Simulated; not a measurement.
**BFH2O2: molecular dynamics**

The plan is to follow the molecule's vibrations and see whether its bonds hold. The start is relaxed first. Runs: 250 steps of 0.5 fs under a Nosé-Hoover thermostat at 1000 K; 250 steps of 0.5 fs at constant energy, with velocities drawn for 1500 K. SMILES of the start: OB(O)F.

Program: an electronic-structure code. Level of theory: RKS BHLYP-D4/def2-SVP. These are calculated values, not measurements.

## (1) The system as given

Bond lengths: B1–F2 1.320 Å, B1–O3 1.410 Å, O3–H4 1.010 Å, B1–O5 1.410 Å, O5–H6 1.010 Å. Angles: F2–B1–O3 120.0°, F2–B1–O5 120.0°, O3–B1–O5 120.0°, B1–O3–H4 109.5°, B1–O5–H6 109.5°.

Coordinates:

```xyz
6

B     0.0000    0.0000    0.0000
F     0.0000    0.0000    1.3200
O     1.2211    0.0000   -0.7050
H     1.5209   -0.9519   -0.8599
O    -1.2211    0.0000   -0.7050
H    -1.7308   -0.8467   -0.4965
```

## (2) Preparing the start

input.yaml reads:

```yaml
crystal:
  periodic: [false, false, false]
  atoms:
    - { symbol: B, position_ang: [0.0, 0.0, 0.0] }
    - { symbol: F, position_ang: [0.0, 0.0, 1.32] }
    - { symbol: O, position_ang: [1.2211, 0.0, -0.705] }
    - { symbol: H, position_ang: [1.5209, -0.9519, -0.8599] }
    - { symbol: O, position_ang: [-1.2211, 0.0, -0.705] }
    - { symbol: H, position_ang: [-1.7308, -0.8467, -0.4965] }
basis:
  gaussian: { orbitals: def2-SVP }
hamiltonian:
  xc: { name: BHLYP }
  dispersion: d4
relax:
  f_tol: 0.02
  max_steps: 40
```

On the command line:

```bash
> dft run input.yaml --threads 1 --pin off --max-ram 2048MiB --backend cpu --events-out ev --progress --plain --runs-dir out
```

The log of the run, cut to the lines that bear on the results:

```text
Warning: RAYON_NUM_THREADS=1 ignored (pool sized by the plan → 1); use --threads N
[...]
Functional definition: BHLYP
[...]
691 factors; integrals over basis functions are off by at most 5.3e-4 eV
[...]
mean field -7514.40939394 eV, -276.1494517777 hartree, gradient 2.1e-5 eV, S^2 0.000000; 0 other end points of the search recorded, 0 dependent functions left out
[...]
reference -7514.40951174 eV, -276.1494561068 hartree; 16, 16 occupied and 50, 50 virtual orbitals, 691 factors
relax step   1: F+E_penalty+E_count = -7514.48322115 eV  Δ(F+E_penalty+E_count) = +0.000e0 eV  max|allowed force component| = 2.462e0 eV/Å  Δτ_max = 0.0000 Å  (25 SCF iters, accepted)
[...]
relax step   3: F+E_penalty+E_count = -7514.86659899 eV  Δ(F+E_penalty+E_count) = -9.786e-2 eV  max|allowed force component| = 2.665e0 eV/Å  Δτ_max = 0.1735 Å  (31 SCF iters, accepted)
[...]
relax step   5: F+E_penalty+E_count = -7515.43760365 eV  Δ(F+E_penalty+E_count) = -2.196e-1 eV  max|allowed force component| = 6.056e-1 eV/Å  Δτ_max = 0.2000 Å  (28 SCF iters, accepted)
[...]
relax step   7: F+E_penalty+E_count = -7515.55186855 eV  Δ(F+E_penalty+E_count) = -1.270e-2 eV  max|allowed force component| = 6.732e-2 eV/Å  Δτ_max = 0.0441 Å  (24 SCF iters, accepted)
[...]
relax step   8: F+E_penalty+E_count = -7515.55264477 eV  Δ(F+E_penalty+E_count) = -7.762e-4 eV  max|allowed force component| = 3.008e-2 eV/Å  Δτ_max = 0.0161 Å  (24 SCF iters, accepted)
[...]
relax step   9: F+E_penalty+E_count = -7515.55268818 eV  Δ(F+E_penalty+E_count) = -4.342e-5 eV  max|allowed force component| = 6.918e-3 eV/Å  Δτ_max = 0.0017 Å  (19 SCF iters, accepted)
691 factors; integrals over basis functions are off by at most 4.5e-4 eV
[...]
mean field -7515.47863025 eV, -276.1887454872 hartree, gradient 3.7e-5 eV, S^2 0.000000; 1 other end points of the search recorded, 0 dependent functions left out
[...]
reference -7515.47874477 eV, -276.1887496960 hartree; 16, 16 occupied and 50, 50 virtual orbitals, 691 factors
Total energy: -7515.55280271 eV, -276.1914712749 hartree
Atom 0 at     0.048706    -0.211658     0.046770 Å, force     0.006918    -0.001297    -0.005742 eV/Å
Atom 1 at    -0.197917     0.141833     1.299803 Å, force     0.001519    -0.000799    -0.002999 eV/Å
Atom 2 at     1.325979    -0.266832    -0.357263 Å, force    -0.006299     0.000454     0.002814 eV/Å
Atom 3 at     1.416900    -0.528720    -1.269937 Å, force    -0.001649     0.000985     0.003466 eV/Å
Atom 4 at    -0.971741    -0.504656    -0.785752 Å, force    -0.000655     0.000789     0.003078 eV/Å
Atom 5 at    -1.831828    -0.428567    -0.380022 Å, force     0.000165    -0.000131    -0.000617 eV/Å
Dipole moment:    -0.268582    -0.103689    -0.310017 e Å
```

Wall time 22 s (1 thread of Intel Xeon Platinum 8488C (Sapphire Rapids), shared host); peak memory 0.15 GiB.

Relaxation path:

```tsv
step	energy from step 1 (eV)	largest force component (eV/Å)
1	0.0000	2.4620
2	-0.2855	2.6305
3	-0.3834	2.6652
4	-0.7348	1.0271
5	-0.9544	0.6056
6	-1.0559	0.6082
7	-1.0686	0.0673
8	-1.0694	0.0301
9	-1.0695	0.0069
```

Step 1 is the start.

After: Bond lengths: B1–F2 1.325 Å, B1–O3 1.341 Å, O3–H4 0.954 Å, B1–O5 1.349 Å, O5–H6 0.954 Å. Angles: F2–B1–O3 118.2°, F2–B1–O5 120.0°, O3–B1–O5 121.7°, B1–O3–H4 113.0°, B1–O5–H6 113.7°.

## (3) Run 1

250 steps of 0.5 fs under a Nosé-Hoover thermostat at 1000 K, from the relaxed start.

input.yaml reads:

```yaml
crystal:
  periodic: [false, false, false]
  atoms:
    - { symbol: B, position_ang: [0.048706, -0.211658, 0.04677] }
    - { symbol: F, position_ang: [-0.197917, 0.141833, 1.299803] }
    - { symbol: O, position_ang: [1.325979, -0.266832, -0.357263] }
    - { symbol: H, position_ang: [1.4169, -0.52872, -1.269937] }
    - { symbol: O, position_ang: [-0.971741, -0.504656, -0.785752] }
    - { symbol: H, position_ang: [-1.831828, -0.428567, -0.380022] }
basis:
  gaussian: { orbitals: def2-SVP }
hamiltonian:
  xc: { name: BHLYP }
  dispersion: d4
md:
  timestep: 0.5
  n_steps: 250
  ensemble: nvt_nose_hoover
  temperature: 1000.0
  initial_velocities: maxwell_boltzmann
  seed: 115016
  nose_hoover: { tau: 100.0, chain_length: 3 }
```

On the command line:

```bash
> dft run input.yaml --threads 1 --pin off --max-ram 2048MiB --backend cpu --events-out ev --progress --plain --runs-dir out
```

The log of the run, cut to the lines that bear on the results:

```text
Warning: RAYON_NUM_THREADS=1 ignored (pool sized by the plan → 1); use --threads N
[...]
[... 1 set-up line as earlier in the session ...]
[...]
693 factors; integrals over basis functions are off by at most 3.6e-4 eV
[...]
mean field -7515.47863762 eV, -276.1887457582 hartree, gradient 1.8e-5 eV, S^2 0.000000; 0 other end points of the search recorded, 0 dependent functions left out
[...]
reference -7515.47875244 eV, -276.1887499778 hartree; 16, 16 occupied and 50, 50 virtual orbitals, 693 factors
md step     0: t =     0.00 fs  T =  1000.0 K  F+E_penalty+E_count = -7515.55269556 eV  E_kin = 0.517040 eV  conserved = -7515.03565556 eV  (23 SCF iters)
[...]
md step    18: t =     9.00 fs  T =   422.2 K  F+E_penalty+E_count = -7515.25265357 eV  E_kin = 0.218273 eV  conserved = -7515.03486769 eV  (24 SCF iters, 3 dispersion substeps)
[...]
md step    36: t =    18.00 fs  T =   366.4 K  F+E_penalty+E_count = -7515.22055369 eV  E_kin = 0.189465 eV  conserved = -7515.03427632 eV  (25 SCF iters, 3 dispersion substeps)
[...]
md step    54: t =    27.00 fs  T =   243.3 K  F+E_penalty+E_count = -7515.15214448 eV  E_kin = 0.125788 eV  conserved = -7515.03403804 eV  (25 SCF iters, 3 dispersion substeps)
[...]
md step    71: t =    35.50 fs  T =   698.9 K  F+E_penalty+E_count = -7515.37933471 eV  E_kin = 0.361368 eV  conserved = -7515.03488041 eV  (24 SCF iters, 3 dispersion substeps)
md step    72: t =    36.00 fs  T =   652.2 K  F+E_penalty+E_count = -7515.35461767 eV  E_kin = 0.337194 eV  conserved = -7515.03497546 eV  (24 SCF iters, 3 dispersion substeps)
```

## (4) The log goes on: dynamics from the start

Output, continued, cut to the lines that bear on the results:

```text
md step    73: t =    36.50 fs  T =   599.4 K  F+E_penalty+E_count = -7515.32676127 eV  E_kin = 0.309922 eV  conserved = -7515.03498950 eV  (24 SCF iters, 3 dispersion substeps)
[...]
md step    96: t =    48.00 fs  T =   637.0 K  F+E_penalty+E_count = -7515.33138398 eV  E_kin = 0.329336 eV  conserved = -7515.03482324 eV  (24 SCF iters, 3 dispersion substeps)
[...]
md step   119: t =    59.50 fs  T =   277.2 K  F+E_penalty+E_count = -7515.13020477 eV  E_kin = 0.143298 eV  conserved = -7515.03410727 eV  (25 SCF iters, 3 dispersion substeps)
[...]
md step   142: t =    71.00 fs  T =   509.8 K  F+E_penalty+E_count = -7515.22164956 eV  E_kin = 0.263606 eV  conserved = -7515.03410004 eV  (25 SCF iters, 3 dispersion substeps)
[...]
md step   163: t =    81.50 fs  T =   669.1 K  F+E_penalty+E_count = -7515.27975677 eV  E_kin = 0.345935 eV  conserved = -7515.03508083 eV  (24 SCF iters, 3 dispersion substeps)
md step   164: t =    82.00 fs  T =   630.3 K  F+E_penalty+E_count = -7515.25827340 eV  E_kin = 0.325909 eV  conserved = -7515.03511561 eV  (24 SCF iters, 3 dispersion substeps)
```

## (5) More of the same log: dynamics from the start

Output, continued, cut to the lines that bear on the results:

```text
md step   165: t =    82.50 fs  T =   576.3 K  F+E_penalty+E_count = -7515.22876395 eV  E_kin = 0.297971 eV  conserved = -7515.03493672 eV  (24 SCF iters, 3 dispersion substeps)
[...]
md step   184: t =    92.00 fs  T =   654.8 K  F+E_penalty+E_count = -7515.24272790 eV  E_kin = 0.338553 eV  conserved = -7515.03439241 eV  (24 SCF iters, 3 dispersion substeps)
[...]
md step   203: t =   101.50 fs  T =   830.4 K  F+E_penalty+E_count = -7515.30191730 eV  E_kin = 0.429373 eV  conserved = -7515.03486649 eV  (24 SCF iters, 3 dispersion substeps)
[...]
md step   222: t =   111.00 fs  T =   889.8 K  F+E_penalty+E_count = -7515.30177684 eV  E_kin = 0.460048 eV  conserved = -7515.03504991 eV  (25 SCF iters, 3 dispersion substeps)
[...]
md step   249: t =   124.50 fs  T =   792.8 K  F+E_penalty+E_count = -7515.18785339 eV  E_kin = 0.409885 eV  conserved = -7515.03461649 eV  (25 SCF iters, 3 dispersion substeps)
[...]
md step   250: t =   125.00 fs  T =   751.9 K  F+E_penalty+E_count = -7515.16435098 eV  E_kin = 0.388787 eV  conserved = -7515.03440010 eV  (24 SCF iters, 3 dispersion substeps)
Total energy: -7515.16446825 eV, -276.1772002468 hartree
Atom 0 at     0.104588    -0.284454     0.065567 Å, force    -2.588692     0.995627    -1.615595 eV/Å
Atom 1 at    -0.226432     0.135558     1.255094 Å, force     0.880812    -0.000968     1.637909 eV/Å
Atom 2 at     1.367636    -0.246216    -0.377391 Å, force    -0.467125     0.206909     1.843041 eV/Å
Atom 3 at     1.564886    -0.622447    -1.201217 Å, force     0.073697    -0.578876    -1.481711 eV/Å
Atom 4 at    -1.022890    -0.448462    -0.728929 Å, force     1.625757    -0.892336    -0.846156 eV/Å
Atom 5 at    -1.891011    -0.655032    -0.390082 Å, force     0.475551     0.269644     0.462512 eV/Å
Dipole moment:    -0.130963    -0.325466    -0.258941 e Å
```

Wall time 7.3 min (1 thread of Intel Xeon Platinum 8488C (Sapphire Rapids), shared host); peak memory 0.14 GiB.

## (6) What the atoms did

One step in 18; energies are changes from step 0:

```tsv
time (fs)	T (K)	potential energy change (meV/atom)	conserved energy change (meV/atom)
0.0	1000	0.0	0.00
9.0	422	50.0	0.13
18.0	366	55.4	0.23
27.0	243	66.8	0.27
36.0	652	33.0	0.11
45.0	782	23.3	0.02
54.0	467	52.7	0.12
63.0	488	52.9	0.25
72.0	387	66.1	0.30
81.0	693	43.2	0.12
90.0	762	41.0	0.04
99.0	736	48.1	0.14
108.0	334	88.4	0.38
117.0	654	68.1	0.37
125.0	752	64.7	0.21
```

time (fs), T (K) and a bar:
```
      0.0       1000 ##########################
      5.5        301 ##
     11.0        538 ##########
     16.5        386 #####
     21.5        517 #########
     27.0        243 
     32.5        837 ####################
     38.0        418 ######
     43.5        620 #############
     49.0        534 ##########
     54.5        465 ########
     60.0        277 #
     65.0        834 ####################
     70.5        597 ############
     76.0        526 ##########
     81.5        669 ##############
     87.0        466 ########
     92.5        611 ############
     98.0        662 ##############
    103.5        730 ################
    108.5        370 ####
    114.0       1129 ##############################
    119.5        575 ###########
    125.0        752 #################
```

Maxima of the velocity power spectrum (cm⁻¹, relative height; resolution about 530 cm⁻¹): 530 (54), 1000 (66), 1470 (100).

(Part 1 of 2 ends here.)
